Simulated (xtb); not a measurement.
# Si2AsH6F (SMILES F[SiH2][SiH2][AsH2]): GFN0-xTB

Wanted: energy and forces of Si2AsH6F. 

The calculation is run with xtb 6.7.1.

14 further runs of the same task are left out: 1 that didn't finish, 13 set aside as unsound or not needed.

## (1) Starting point

Si2AsH6F: 10 atoms, total charge 0, spin state singlet. As SMILES, `F[SiH2][SiH2][AsH2]`. One bond was lengthened or shortened from a relaxed shape.

Bond lengths: F1–Si2 1.618 Å, Si2–Si3 2.316 Å, Si3–As4 2.341 Å, Si2–H5 1.678 Å, Si2–H6 1.462 Å, Si3–H7 1.477 Å, Si3–H8 1.476 Å, As4–H9 1.500 Å, As4–H10 1.504 Å. Some angles: F1–Si2–Si3 105.8°, Si2–Si3–As4 115.5°, F1–Si2–H5 102.7°, F1–Si2–H6 102.1°, Si3–Si2–H5 119.3°, Si3–Si2–H6 115.2°, Si2–Si3–H7 109.0°, Si2–Si3–H8 111.4°, As4–Si3–H7 107.9°, As4–Si3–H8 107.9°.

## (2) Energy and forces at GFN0-xTB

coord reads:

```
$coord angs
    -2.1430470     0.5782490     0.0016580  F
    -0.6756970     1.1645890    -0.3448720  Si
     0.7339830    -0.6710110    -0.4317820  Si
     0.9368530    -1.8793310     1.5623980  As
    -0.9538200     2.0524800    -1.7416500  H
    -0.4403070     2.0786890     0.7719580  H
     2.0841930    -0.2228010    -0.8304520  H
     0.3284530    -1.6124310    -1.4938720  H
    -0.5493070    -1.9111210     1.7654180  H
     1.0052330    -0.6197910     2.3811480  H
$end
```

Launch:

```
$ xtb --grad --gfn 0 -- coord > xtb.out 2> xtb.err
```

The log of the run:

```text
* xtb version 6.7.1
[...]
          :  # basis functions                  46          :
[...]
          :  # electrons                        26          :
[...]
 Zeroth order Hamiltonian       ...        0 min,  0.000 sec ( 10.812%)
[...]
         ::                     SUMMARY                     ::
         :::::::::::::::::::::::::::::::::::::::::::::::::::::
         :: total energy             -13.321839785433 Eh    ::
         :: gradient norm              0.048570597774 Eh/a0 ::
         :: HOMO-LUMO gap              3.033631038267 eV    ::
         ::.................................................::
         :: H0 energy                -13.314461330476 Eh    ::
         :: repulsion energy           0.085183873583 Eh    ::
         :: electrostat energy        -0.089850520252 Eh    ::
         :: -> Gsolv                   0.000000000000 Eh    ::
         ::    -> Gsasa                0.000000000000 Eh    ::
         ::    -> Gshift               0.000000000000 Eh    ::
         :: dispersion energy         -0.002711808288 Eh    ::
         :: short-range corr.          0.000000000000 Eh    ::
         :: add. restraining           0.000000000000 Eh    ::
         :: total charge              -0.000000000000 e     ::
         :::::::::::::::::::::::::::::::::::::::::::::::::::::
[...]
        13        2.0000           -0.3776016             -10.2751 (HOMO)
        14                         -0.2661177              -7.2414 (LUMO)
[...]
     #   Z          covCN         q      C6AA      α(0)
     1   9 F        0.705    -0.306    12.447     4.065
     2  14 Si       3.301     0.429   158.658    24.698
     3  14 Si       3.694     0.346   142.793    22.090
     4  33 As       2.867    -0.121   240.592    28.185
     5   1 H        0.736    -0.078     5.058     3.555
     6   1 H        0.919    -0.102     5.652     3.718
     7   1 H        0.914    -0.111     5.981     3.825
     8   1 H        0.915    -0.100     5.557     3.687
     9   1 H        0.972     0.027     2.617     2.528
    10   1 H        0.971     0.015     2.803     2.616
[...]
     #   Z sym  total        # sym  WBO       # sym  WBO       # sym  WBO
 ---------------------------------------------------------------------------
     1   9 F    1.105 --     2 Si   1.069
     2  14 Si   3.841 --     1 F    1.069     3 Si   0.954     6 H    0.865
                             5 H    0.807
     3  14 Si   3.825 --     4 As   1.006     2 Si   0.954     7 H    0.840
                             8 H    0.838
     4  33 As   3.029 --     3 Si   1.006     9 H    0.936    10 H    0.935
     5   1 H    0.875 --     2 Si   0.807
     6   1 H    0.928 --     2 Si   0.865
     7   1 H    0.917 --     3 Si   0.840
     8   1 H    0.918 --     3 Si   0.838
     9   1 H    0.975 --     4 As   0.936
    10   1 H    0.975 --     4 As   0.935
 ---------------------------------------------------------------------------
[...]
          | TOTAL ENERGY              -13.321839785433 Eh   |
          | GRADIENT NORM               0.048570597774 Eh/α |
          | HOMO-LUMO GAP               3.033631038267 eV   |
           -------------------------------------------------
[...]
```

Standard error:

```text
normal termination of xtb
```

Wall time 0.03 s (1 thread of Intel Xeon Platinum 8488C (Sapphire Rapids), shared host).

## (3) Results

Level: GFN0-xTB.

| quantity | value |
| --- | --- |
| total energy | -13.32184 Eh |
| dipole moment | 2.05 D |
| HOMO energy | -10.28 eV |
| LUMO energy | -7.24 eV |
| HOMO–LUMO gap | 3.03 eV |
| dispersion energy | -7.12 kJ/mol |
| largest force on an atom | 1.792 eV/Å |
| mean polarisability (D4 model) | 99.0 bohr³ |
